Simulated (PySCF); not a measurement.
# CH6Ge2 (SMILES [CH2]1[GeH2][GeH2]1) at BP86/def2-TZVP

What is the vertical singlet–triplet gap of CH6Ge2 at BP86/def2-TZVP? Input form: a Python script.

The calculation is run with PySCF 2.14.0.

### Step 1. The molecule

CH6Ge2: 9 atoms, total charge 0, spin state singlet. As SMILES, `[CH2]1[GeH2][GeH2]1`. Geometry: relaxed at PBE0-D4/def2-TZVP.

Bond lengths: C1–Ge2 1.986 Å, C1–Ge3 1.986 Å, Ge2–Ge3 2.354 Å, C1–H4 1.086 Å, C1–H5 1.086 Å, Ge2–H6 1.530 Å, Ge2–H7 1.530 Å, Ge3–H8 1.530 Å, Ge3–H9 1.530 Å. Some angles: C1–Ge2–Ge3 53.6°, Ge2–C1–Ge3 72.7°, C1–Ge3–Ge2 53.6°, C1–Ge2–H6 115.8°, C1–Ge2–H7 115.8°, Ge3–Ge2–H6 121.4°, Ge3–Ge2–H7 121.3°, Ge2–C1–H4 116.6°, Ge2–C1–H5 116.7°, Ge3–C1–H4 116.6°.

### Step 2. A single-point energy at BP86/def2-TZVP

The input, calc.py:

```python
from pyscf import gto, dft

system = gto.M(
    atom='''
C   -0.673400   0.173500  -0.763800
Ge   1.068700   0.755400  -0.009100
Ge  -0.312200  -0.958100   0.827500
H   -1.497600   0.876400  -0.684600
H   -0.645700  -0.320800  -1.730500
H    1.087800   2.146400   0.627300
H    2.301600   0.440100  -0.858200
H   -0.012100  -2.431100   0.543500
H   -1.228500  -0.728200   2.030800
''',
    basis='def2-tzvp',
    verbose=3,
    max_memory=1860,
)

myscf = dft.RKS(system)
myscf.xc = 'bp86'
myscf.conv_tol = 1e-10
myscf.grids.level = 5
myscf.kernel()
if not myscf.converged:
    myscf = myscf.newton().run(myscf.mo_coeff, myscf.mo_occ)

e_final = myscf.e_tot
print('Final energy', e_final)
```

Run with:

```sh
$ OMP_NUM_THREADS=1 python calc.py
```

The log of the run:

```text
converged SCF energy = -4196.22719014101
Final energy -4196.227190141008
```

Wall time 51 s (1 thread of Arm Neoverse V2, shared host); peak memory 1.3 GiB.

### Step 3. The triplet, same level

The input, mol.xyz:

```xyz
9
CH6Ge2
C     -0.673400     0.173500    -0.763800
Ge     1.068700     0.755400    -0.009100
Ge    -0.312200    -0.958100     0.827500
H     -1.497600     0.876400    -0.684600
H     -0.645700    -0.320800    -1.730500
H      1.087800     2.146400     0.627300
H      2.301600     0.440100    -0.858200
H     -0.012100    -2.431100     0.543500
H     -1.228500    -0.728200     2.030800
```

The input, run.py:

```python
from pyscf import gto, dft

molecule = gto.Mole()
molecule.atom = 'mol.xyz'
molecule.max_memory = 1860
molecule.spin = 2
molecule.basis = 'def2-tzvp'
molecule.verbose = 3
molecule.build()

ks = dft.UKS(molecule)
ks.xc = 'bp86'
ks.grids.level = 5
ks.conv_tol = 1e-10
ks.kernel()
if not ks.converged:
    ks = ks.newton().run(ks.mo_coeff, ks.mo_occ)

etot = ks.e_tot
print('E = %.10f Eh' % etot)
```

Run with:

```sh
$ OMP_NUM_THREADS=1 python run.py
```

The log of the run:

```text
WARN: HOMO -0.0658831142913252 >= LUMO -0.244061185461884

WARN: HOMO -0.0996367943890739 >= LUMO -0.208564035510776

WARN: HOMO -0.059964661266929 >= LUMO -0.196858430473906

WARN: HOMO -0.0705769672034222 >= LUMO -0.197311801602591

WARN: HOMO -0.0784898255899513 >= LUMO -0.204874306331611

WARN: HOMO -0.075282471035198 >= LUMO -0.200358662758276

WARN: HOMO -0.075264980044885 >= LUMO -0.200456950195889

WARN: HOMO -0.0752567648623739 >= LUMO -0.200301974044585

WARN: HOMO -0.0752737642712802 >= LUMO -0.200320191370725

WARN: HOMO -0.075273386721662 >= LUMO -0.200317822240446

WARN: HOMO -0.075272608890252 >= LUMO -0.200316268546203

WARN: HOMO -0.0752722029730286 >= LUMO -0.200315861471449

WARN: HOMO -0.0752725098342957 >= LUMO -0.200316262730862

converged SCF energy = -4196.08204738195  <S^2> = 2.003105  2S+1 = 3.0020693
E = -4196.0820473819 Eh
```

It took 1.7 min on 1 thread of Arm Neoverse V2, shared host; peak memory 1.3 GiB.

### Step 4. Summary of results

At BP86/def2-TZVP:

| quantity | value |
| --- | --- |
| singlet: total energy | -4196.22719 Eh |
| singlet: dipole moment | 0.37 D |
| singlet: HOMO energy | -5.70 eV |
| singlet: LUMO energy | -1.26 eV |
| singlet: HOMO–LUMO gap | 4.43 eV |
| triplet: total energy | -4196.08205 Eh |
| triplet: dipole moment | 0.75 D |
| triplet: HOMO energy (highest over α and β) | -2.05 eV |
| triplet: ⟨S²⟩ | 2.003 |
| vertical energy of the triplet above the singlet | 3.950 eV |

**Reading.** At this shape the triplet lies 3.95 eV (91 kcal/mol) above the singlet.
